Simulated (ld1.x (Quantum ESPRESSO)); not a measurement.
# Pseudopotential generation for Zr: ultrasoft, PBE, part 2 of 2

Aim: build the potential from the settings below, then test how well it stands in for the atom: other configurations, scattering, ghost states and the plane-wave cutoff that it needs.

ld1.x (Quantum ESPRESSO) 7.5; PBE, scalar-relativistic. Earlier steps stand in the parts before.

### Step 3. Testing the new file in other configurations

File Zr.test.in:

```
 &input
   title='Zr', zed=40., rel=1, dft='PBE', iswitch=2,
   config='[Kr] 4d2 5s2 5p0'
 /
 &test
   file_pseudo='Zr.UPF', nconf=8,
   configts(1)='4s2 4p6 4d2 5s2 5p0',
   configts(2)='4s2 4p6 4d2 5s1 5p0',
   configts(3)='4s2 4p6 4d2 5s0 5p0',
   configts(4)='4s2 4p6 4d1 5s0 5p0',
   configts(5)='4s2 4p6 4d3 5s0 5p0',
   configts(6)='4s2 4p6 4d3 5s1 5p0',
   configts(7)='4s2 4p6 4d2 5s1 5p1',
   configts(8)='4s2 4p5 4d2 5s2 5p0'
 /
```

Command:

```
$ ld1.x < Zr.test.in > Zr.test.out
```

Zr.test.out, the pseudopotential blocks, each with the warnings that came before it:

```text
     Warning: n=1, l=0 expected 0 nodes, found 1
     Warning: n=2, l=1 expected 0 nodes, found 1
     ---------------------- Testing the pseudopotential ----------------------

     Zr
     scalar relativistic calculation

     atomic number is 40.00   valence charge is 12.00
     dft =PBE   lsd =0 sic =0 latt =0  beta=0.20 tr2=1.0E-14
     mesh =1225 r(mesh) = 100.59681 xmin = -7.00 dx = 0.01250

     n l     nl             e AE (Ry)        e PS (Ry)    De AE-PS (Ry)
     1 0     4S   1( 2.00)       -4.00601       -4.10511        0.09911  !
     2 1     4P   1( 6.00)       -2.38587       -2.47788        0.09201  !
     3 2     4D   1( 2.00)       -0.26451       -0.33314        0.06863  !
     2 0     5S   1( 2.00)       -0.32628       -0.28604       -0.04023  !
     3 1     5P   1( 0.00)       -0.10799       -0.11294        0.00495

     eps = 8.1E-15  iter = 19

     Etot =   -7197.066779 Ry,   -3598.533389 Ha,  -97921.081979 eV
     Etotps =  -115.902497 Ry,     -57.951248 Ha,   -1576.933804 eV

     Ekin =      21.031435 Ry,      10.515718 Ha,     286.147255 eV
     Encl =    -154.596762 Ry,     -77.298381 Ha,   -2103.396099 eV
     Ehrt =      72.791555 Ry,      36.395778 Ha,     990.379559 eV
     Ecxc =     -34.939698 Ry,     -17.469849 Ha,    -475.378806 eV
     (Ecc =     -21.640665 Ry,     -10.820333 Ha,    -294.436250 eV)
     Epseu=     -20.189028 Ry,     -10.094514 Ha,    -274.685714 eV

     ---------------------- End of pseudopotential test ----------------------

     ---------------------- Testing the pseudopotential ----------------------

     Zr
     [...]
     n l     nl             e AE (Ry)        e PS (Ry)    De AE-PS (Ry)
     1 0     4S   1( 2.00)       -4.49658       -4.56030        0.06372  !
     2 1     4P   1( 6.00)       -2.87681       -2.93252        0.05571  !
     3 2     4D   1( 2.00)       -0.73368       -0.77286        0.03919  !
     2 0     5S   1( 1.00)       -0.73090       -0.65039       -0.08050  !
     3 1     5P   1( 0.00)       -0.46021       -0.46569        0.00548  !

     eps = 4.1E-15  iter = 28

     Etot =   -7196.542213 Ry,   -3598.271106 Ha,  -97913.944892 eV
     Etotps =  -115.437165 Ry,     -57.718582 Ha,   -1570.602641 eV
     dEtot_ae =       0.524566 Ry
     dEtot_ps =       0.465332 Ry,   Delta E=       0.059234 Ry

     [...]
     ---------------------- End of pseudopotential test ----------------------

     Warning: n=3, l=1 expected 1 nodes, found 2
     ---------------------- Testing the pseudopotential ----------------------

     Zr
     [...]
     n l     nl             e AE (Ry)        e PS (Ry)    De AE-PS (Ry)
     1 0     4S   1( 2.00)       -5.07046       -5.09276        0.02230  !
     2 1     4P   1( 6.00)       -3.44852       -3.46120        0.01268  !
     3 2     4D   1( 2.00)       -1.27152       -1.27380        0.00228
     2 0     5S   1( 0.00)       -1.17881       -1.04420       -0.13461  !
     3 1     5P   1( 0.00)       -0.85757       -1.03161        0.17404  !

     eps = 5.7E-15  iter =  9

     Etot =   -7195.591120 Ry,   -3597.795560 Ha,  -97901.004620 eV
     Etotps =  -114.592568 Ry,     -57.296284 Ha,   -1559.111316 eV
     dEtot_ae =       1.475659 Ry
     dEtot_ps =       1.309929 Ry,   Delta E=       0.165730 Ry

     [...]
     ---------------------- End of pseudopotential test ----------------------

     ---------------------- Testing the pseudopotential ----------------------

     Zr
     [...]
     n l     nl             e AE (Ry)        e PS (Ry)    De AE-PS (Ry)
     1 0     4S   1( 2.00)       -5.99378       -6.04730        0.05351  !
     2 1     4P   1( 6.00)       -4.34899       -4.38803        0.03904  !
     3 2     4D   1( 1.00)       -2.07285       -2.09106        0.01820  !
     2 0     5S   1( 0.00)       -1.78561       -1.61315       -0.17247  !
     3 1     5P   1( 0.00)       -1.39421       -1.39421        0.00000

     eps = 8.5E-15  iter =  8

     Etot =   -7193.928092 Ry,   -3596.964046 Ha,  -97878.377969 eV
     Etotps =  -112.920326 Ry,     -56.460163 Ha,   -1536.359302 eV
     dEtot_ae =       3.138687 Ry
     dEtot_ps =       2.982171 Ry,   Delta E=       0.156516 Ry

     [...]
     ---------------------- End of pseudopotential test ----------------------

     ---------------------- Testing the pseudopotential ----------------------

     Zr
     [...]
     n l     nl             e AE (Ry)        e PS (Ry)    De AE-PS (Ry)
     1 0     4S   1( 2.00)       -4.29626       -4.30526        0.00900  !
     2 1     4P   1( 6.00)       -2.68846       -2.68995        0.00148
     3 2     4D   1( 3.00)       -0.59945       -0.59757       -0.00188
     2 0     5S   1( 0.00)       -0.65674       -0.56246       -0.09428  !
     3 1     5P   1( 0.00)       -0.40744       -0.38829       -0.01915  !

     eps = 4.3E-16  iter =  9

     Etot =   -7196.514013 Ry,   -3598.257007 Ha,  -97913.561222 eV
     Etotps =  -115.514755 Ry,     -57.757377 Ha,   -1571.658303 eV
     dEtot_ae =       0.552765 Ry
     dEtot_ps =       0.387742 Ry,   Delta E=       0.165023 Ry

     [...]
     ---------------------- End of pseudopotential test ----------------------

     ---------------------- Testing the pseudopotential ----------------------

     Zr
     [...]
     n l     nl             e AE (Ry)        e PS (Ry)    De AE-PS (Ry)
     1 0     4S   1( 2.00)       -3.85286       -3.90050        0.04764  !
     2 1     4P   1( 6.00)       -2.24251       -2.28330        0.04079  !
     3 2     4D   1( 3.00)       -0.17151       -0.20108        0.02957  !
     2 0     5S   1( 1.00)       -0.28240       -0.23150       -0.05090  !
     3 1     5P   1( 0.00)       -0.08636       -0.08329       -0.00307

     eps = 3.1E-15  iter = 18

     Etot =   -7196.978959 Ry,   -3598.489480 Ha,  -97919.887130 eV
     Etotps =  -115.908412 Ry,     -57.954206 Ha,   -1577.014279 eV
     dEtot_ae =       0.087820 Ry
     dEtot_ps =      -0.005915 Ry,   Delta E=       0.093735 Ry

     [...]
     ---------------------- End of pseudopotential test ----------------------

     ---------------------- Testing the pseudopotential ----------------------

     Zr
     [...]
     n l     nl             e AE (Ry)        e PS (Ry)    De AE-PS (Ry)
     1 0     4S   1( 2.00)       -4.09709       -4.15812        0.06103  !
     2 1     4P   1( 6.00)       -2.47658       -2.53588        0.05930  !
     3 2     4D   1( 2.00)       -0.34196       -0.39260        0.05064  !
     2 0     5S   1( 1.00)       -0.37902       -0.31916       -0.05985  !
     3 1     5P   1( 1.00)       -0.15029       -0.14679       -0.00350

     eps = 8.9E-15  iter = 31

     Etot =   -7196.843245 Ry,   -3598.421623 Ha,  -97918.040652 eV
     Etotps =  -115.730068 Ry,     -57.865034 Ha,   -1574.587790 eV
     dEtot_ae =       0.223533 Ry
     dEtot_ps =       0.172429 Ry,   Delta E=       0.051104 Ry

     [...]
     ---------------------- End of pseudopotential test ----------------------

     ---------------------- Testing the pseudopotential ----------------------

     Zr
     [...]
     n l     nl             e AE (Ry)        e PS (Ry)    De AE-PS (Ry)
     1 0     4S   1( 2.00)       -4.88249       -5.01575        0.13326  !
     2 1     4P   1( 5.00)       -3.22951       -3.34966        0.12015  !
     3 2     4D   1( 2.00)       -0.97324       -1.05760        0.08436  !
     2 0     5S   1( 2.00)       -0.83676       -0.76008       -0.07668  !
     3 1     5P   1( 0.00)       -0.52961       -0.64760        0.11798  !

     eps = 6.2E-15  iter = 16

     Etot =   -7194.274280 Ry,   -3597.137140 Ha,  -97883.088095 eV
     Etotps =  -113.000816 Ry,     -56.500408 Ha,   -1537.454422 eV
     dEtot_ae =       2.792499 Ry
     dEtot_ps =       2.901681 Ry,   Delta E=      -0.109182 Ry

     [...]
     ---------------------- End of pseudopotential test ----------------------
```

Excitation and ionisation energies from 4s2 4p6 4d2 5s2 5p0, with the error of the potential. A star marks tests that logged a warning.

```csv
valence configuration,charge,ΔE all-electron (eV),error AE − PS (meV)
4s2 4p6 4d2 5s1 5p0,+1,7.137,+806
4s2 4p6 4d2 5s0 5p0 *,+2,20.077,+2255
4s2 4p6 4d1 5s0 5p0,+3,42.704,+2130
4s2 4p6 4d3 5s0 5p0,+1,7.521,+2245
4s2 4p6 4d3 5s1 5p0,0,1.195,+1275
4s2 4p6 4d2 5s1 5p1,0,3.041,+695
4s2 4p5 4d2 5s2 5p0,+1,37.994,-1485
```

### Step 4. Scattering by logarithmic derivatives

Taken from the files of the generation run. The phase is arctan(r·u′/u) with u = r·R, unwrapped, with energies in Ry. A pole is an energy at which the radial function vanishes at the test radius. The pseudo phase is shifted by a multiple of π to meet the all-electron one at the reference energy. Levels narrower than the energy grid can be missing from the poles. The last column is the largest difference on the grid between −1 and +1 Ry.

```tsv
channel	radius (bohr)	reference (Ry)	poles AE	poles PS	window around the reference with phases within 0.05 rad (Ry)	largest difference near zero (rad)
s	3.60	-0.33	-4.01, 0.66	-4.11, 0.98	not even at the reference energy	0.597
p	3.60	-0.11	-2.37, 1.40	-2.46, 0.27, 2.71	not even at the reference energy	2.531
d	3.60	-0.26	-0.07, 2.88	-0.16, 2.82	not even at the reference energy	0.419
```

Phases (rad) along the scan:

| E (Ry) | p AE | p PS | s AE | s PS |
| --- | --- | --- | --- | --- |
| -6.00 | 1.453 | 1.452 | 1.451 | 1.450 |
| -5.48 | 1.447 | 1.446 | 1.444 | 1.444 |
| -4.96 | 1.440 | 1.439 | 1.437 | 1.436 |
| -4.44 | 1.431 | 1.431 | 1.427 | 1.426 |
| -3.92 | 1.421 | 1.420 | -1.716 | -1.721 |
| -3.40 | 1.407 | 1.407 | -1.737 | -1.738 |
| -2.88 | 1.387 | 1.385 | -1.756 | -1.756 |
| -2.36 | -1.644 | -1.734 | -1.783 | -1.783 |
| -1.84 | -1.790 | -1.790 | -1.825 | -1.824 |
| -1.32 | -1.845 | -1.841 | -1.909 | -1.900 |
| -0.80 | -1.952 | -1.931 | -2.165 | -2.100 |
| -0.28 | -2.300 | -2.187 | -3.812 | -3.216 |
| 0.24 | -3.931 | -4.554 | -4.575 | -4.437 |
| 0.76 | -4.536 | -7.067 | -4.736 | -4.662 |
| 1.28 | -4.690 | -7.610 | -4.834 | -4.767 |
| 1.80 | -4.777 | -7.750 | -4.956 | -4.863 |
| 2.32 | -4.863 | -7.819 | -5.282 | -5.042 |
| 2.84 | -5.014 | -7.864 | -6.914 | -6.088 |
| 3.36 | -5.655 | -7.901 | -7.573 | -7.509 |
| 3.88 | -7.346 | -7.938 | -7.721 | -7.715 |
| 4.40 | -7.655 | -7.980 | -7.789 | -7.793 |
| 4.92 | -7.754 | -8.041 | -7.832 | -7.840 |

### Step 5. Plane-wave convergence, by spherical Bessel functions

A separate test, outside the generator: the pseudo-atom's Hamiltonian at the reference potential is diagonalised in spherical Bessel functions j_l(qr) that vanish at 20 bohr, with q² up to the cutoff.

Even at 400 Ry an occupied level stays 186 mRy from its reference, so no cutoffs are read; the levels have long settled, so the basis size isn't the cause: the level found isn't the valence state, or the test fails for this file. The ghost test is not conclusive.

### Step 6. What came out

The summary covers parts 1 to 2.

```
                                                quantity                                                               value
                                                 cutoffs                                                      not determined
                                            bound ghosts                                                      not determined
                       largest miss of a reference level                                                       1348 meV (4s)
                            largest test error (AE − PS)  +2255 meV, for 4s2 4p6 4d2 5s0 5p0 (one of 2 tests with a warning)
largest phase difference near zero energy, channels read                                                           2.531 rad
         lowest eigenvalue of the overlap (Bessel basis)                                                           0.128 (p)
```

**Reading.** Already in the reference configuration the 4s level is off by 1348 meV. By total energies transferability is poor: the largest error is 2255 meV on 20.1 eV, for 4s2 4p6 4d2 5s0 5p0. Even at 400 Ry an occupied level stays 186 mRy from its reference, so no cutoffs are read; the levels have long settled, so the basis size isn't the cause: the level found isn't the valence state, or the test fails for this file. Ghosts could not be judged. Of the channels read, p scatters worst near zero energy, by up to 2.53 rad. The pseudo curves have a pole with no partner nearby in the atom's: p at 0.27 Ry. At positive energy that is a spurious or a displaced resonance. These are tests on the free atom; a crystal test is still owed.

The run behind this took 2.4 s of wall time on one thread of Arm Neoverse V1. The machine was shared with other jobs.
